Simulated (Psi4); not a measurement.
# GeClF (SMILES [F][Ge][Cl]) at HF/STO-3G

What is the vertical ionisation energy of GeClF at HF/STO-3G? 

The results are computed with Psi4 1.11.

## 1. The molecule

GeClF: 3 atoms, total charge 0, spin state singlet. SMILES: `[F][Ge][Cl]`. The shape is that of a PBE0-D4/def2-TZVP optimisation.

Bond lengths: F1–Ge2 1.748 Å, Ge2–Cl3 2.180 Å. Angles: F1–Ge2–Cl3 98.3°.

## 2. The energy at HF/STO-3G

File job.py:

```python
import psi4

psi4.set_memory(2200000000)
psi4.set_num_threads(1)
psi4.core.set_output_file('output.dat', False)

molecule = psi4.geometry("""
0 1
F      0.110400     1.418700     0.206200
Ge    -0.762800     0.035600    -0.410300
Cl     0.641600    -1.519100     0.191000
symmetry c1
""")

psi4.set_options({
    'basis': 'STO-3G',
    'puream': True,
    'e_convergence': 1e-09,
    'd_convergence': 1e-08,
    'scf_type': 'pk',
})

result, w = psi4.energy("hf", return_wfn=True)
print('E =', round(result, 9))
for k, v in sorted(psi4.core.scalar_variables().items()):
    print(f'{k:45s} {v:18.10f}')
```

Started as:

```
$ python job.py
```

output.dat:

```text
[...]
  Running in c1 symmetry.
[...]
  Nuclear repulsion =  246.377351934708940
[...]
  Multiplicity = 1
[...]
  Nalpha       = 29
  Nbeta        = 29
[...]
    Number of basis functions: 32
[...]
   @RHF iter   1: -2604.23391043922857   -3.26961e+00   1.69337e-02 DIIS/ADIIS
[...]
   @RHF iter  11: -2604.41517159834029   -2.27374e-12   6.30169e-09 DIIS
[...]
    Orbital Energies [Eh]
    ---------------------
    Doubly Occupied:
       1A   -400.569670     2A   -103.606368     3A    -50.415062
       4A    -45.478807     5A    -45.477677     6A    -45.476852
       7A    -25.862655     8A    -10.302417     9A     -7.745513
      10A     -7.741413    11A     -7.740843    12A     -6.517867
      13A     -4.559377    14A     -4.556697    15A     -4.551806
      16A     -1.448019    17A     -0.983497    18A     -0.697019
      19A     -0.695923    20A     -0.692147    21A     -0.688664
      22A     -0.687309    23A     -0.585176    24A     -0.481399
      25A     -0.459289    26A     -0.434006    27A     -0.377542
      28A     -0.374233    29A     -0.285784
[...]
  @RHF Final Energy: -2604.41517159834029
   => Energetics <=
    Nuclear Repulsion Energy =            246.3773519347089405
    One-Electron Energy =               -4142.5989890420951269
    Two-Electron Energy =                1291.8064655090461201
    Total Energy =                      -2604.4151715983402937
[...]
 Multipole Moments:
 ------------------------------------------------------------------------------------
     Multipole            Electronic (a.u.)      Nuclear  (a.u.)        Total (a.u.)
 ------------------------------------------------------------------------------------
 L = 1.  Multiply by 2.5417464519 to convert [e a0] to [Debye]
 Dipole X            :         -4.9180626            4.0496531           -0.8684095
 Dipole Y            :          3.0346183           -2.3583850            0.6762333
 Dipole Z            :         -0.0000000            0.0000000           -0.0000000
 Magnitude           :                                                    1.1006482
[...]
```

On the terminal:

```text
E = -2604.415171598
CURRENT ENERGY                                  -2604.4151715983
CURRENT REFERENCE ENERGY                        -2604.4151715983
DD SOLVATION ENERGY                                 0.0000000000
HF KINETIC ENERGY                                2596.1602924347
HF POTENTIAL ENERGY                             -5200.5754640331
HF TOTAL ENERGY                                 -2604.4151715983
HF VIRIAL RATIO                                     2.0031796493
NUCLEAR REPULSION ENERGY                          246.3773519347
ONE-ELECTRON ENERGY                             -4142.5989890421
PCM POLARIZATION ENERGY                             0.0000000000
PE ENERGY                                           0.0000000000
SCF ITERATION ENERGY                            -2604.4151715983
SCF ITERATIONS                                     11.0000000000
SCF TOTAL ENERGY                                -2604.4151715983
TWO-ELECTRON ENERGY                              1291.8064655090
```

It took 2.2 s on 1 thread of Intel Xeon Platinum 8259CL at 2.50GHz (Skylake/Cascade Lake), shared host; peak memory 0.2 GiB.

## 3. The doublet cation: energy and gradient at UHF/STO-3G

File job.py:

```python
import psi4

psi4.set_memory('2200 MB')
psi4.set_num_threads(1)
psi4.set_output_file('run.log', False)

molecule = psi4.geometry("""
1 2
F
Ge 1 1.748003
Cl 2 2.179677 1 98.34974
symmetry c1
no_reorient
no_com
""")

options = {'basis': 'STO-3G', 'reference': 'uhf', 'puream': True, 'e_convergence': 1e-09, 'd_convergence': 1e-08, 'scf_type': 'pk', 'maxiter': 100}
psi4.set_options(options)

result = psi4.gradient("scf")
print('gradient / Eh bohr^-1')
print(result.np.round(6))
```

Started as:

```
$ python job.py
```

run.log:

```text
[...]
  Running in c1 symmetry.
[...]
  Nuclear repulsion =  246.377398601329787
[...]
  Multiplicity = 2
[...]
  Nalpha       = 29
  Nbeta        = 28
[...]
    Number of basis functions: 32
[...]
   @UHF iter   1: -2603.85735124944949   -2.89305e+00   1.93145e-02 DIIS/ADIIS
[...]
   @UHF iter  20: -2604.14303246834970    9.09495e-13   3.05040e-09 DIIS
[...]
   @S^2 Observed:                7.969970934E-01
[...]
    Orbital Energies [Eh]
    ---------------------
    Alpha Occupied:
       1A   -400.958097     2A   -103.965512     3A    -50.799327
       4A    -45.863467     5A    -45.862970     6A    -45.861208
       7A    -26.275425     8A    -10.645279     9A     -8.093208
      10A     -8.082563    11A     -8.082541    12A     -6.894777
      13A     -4.935267    14A     -4.935071    15A     -4.930001
      16A     -1.800746    17A     -1.275126    18A     -1.072818
      19A     -1.072676    20A     -1.071244    21A     -1.068400
      22A     -1.065077    23A     -0.918396    24A     -0.825322
      25A     -0.799440    26A     -0.766627    27A     -0.659871
      28A     -0.655513    29A     -0.634492
    Alpha Virtual:
[...]
  @UHF Final Energy: -2604.14303246834970
   => Energetics <=
    Nuclear Repulsion Energy =            246.3773986013297872
    One-Electron Energy =               -4122.3630222440424404
    Two-Electron Energy =                1271.8425911743627239
    Total Energy =                      -2604.1430324683497020
  UHF NO Occupations:
  HONO-2 :   27  A 1.9948918
  HONO-1 :   28  A 1.9815172
  HONO-0 :   29  A 1.0000000
  LUNO+0 :   30  A 0.0184828
  LUNO+1 :   31  A 0.0051082
[...]
 Multipole Moments:
 ------------------------------------------------------------------------------------
     Multipole            Electronic (a.u.)      Nuclear  (a.u.)        Total (a.u.)
 ------------------------------------------------------------------------------------
 L = 1.  Multiply by 2.5417464519 to convert [e a0] to [Debye]
 Dipole X            :         -6.1804838            4.6496097           -1.5308741
 Dipole Y            :         -0.9856093            0.5854862           -0.4001232
 Dipole Z            :         -0.0000000            0.0000000           -0.0000000
 Magnitude           :                                                    1.5823003
[...]
  -Total Gradient:
     Atom            X                  Y                   Z
    ------   -----------------  -----------------  -----------------
       1        0.012408757439     0.042109904223     0.000000000000
       2       -0.042014937809    -0.047822453560     0.000000000000
       3        0.029606180402     0.005712549349    -0.000000000000
[...]
```

The script printed:

```text
gradient / Eh bohr^-1
[[ 0.012409  0.04211   0.      ]
 [-0.042015 -0.047822  0.      ]
 [ 0.029606  0.005713 -0.      ]]
```

Run time: 2.8 s. Hardware: 1 thread of Intel Xeon Platinum 8259CL at 2.50GHz (Skylake/Cascade Lake), shared host; peak memory 0.2 GiB.

## 4. Outcome

At HF/STO-3G:

| quantity | value |
| --- | --- |
| singlet GeClF: total energy | -2604.41517 Eh |
| singlet GeClF: dipole moment | 2.80 D |
| singlet GeClF: HOMO energy | -7.78 eV |
| singlet GeClF: LUMO energy | 3.87 eV |
| singlet GeClF: HOMO–LUMO gap | 11.64 eV |
| doublet cation: total energy | -2604.14303 Eh |
| doublet cation: HOMO energy (highest over α and β) | -17.27 eV |
| doublet cation: LUMO energy (lowest over α and β) | -6.93 eV |
| doublet cation: ⟨S²⟩ | 0.797 |
| doublet cation: largest force on an atom | 3.273 eV/Å |
| vertical ionisation energy (to the doublet cation) | 7.405 eV |

What this shows: The vertical ionisation energy comes to 7.41 eV (171 kcal/mol). The negative HOMO energy of the first species, 7.78 eV, lies 0.37 eV above that difference. In a minimal basis such a difference can be off by several eV, whatever the method.
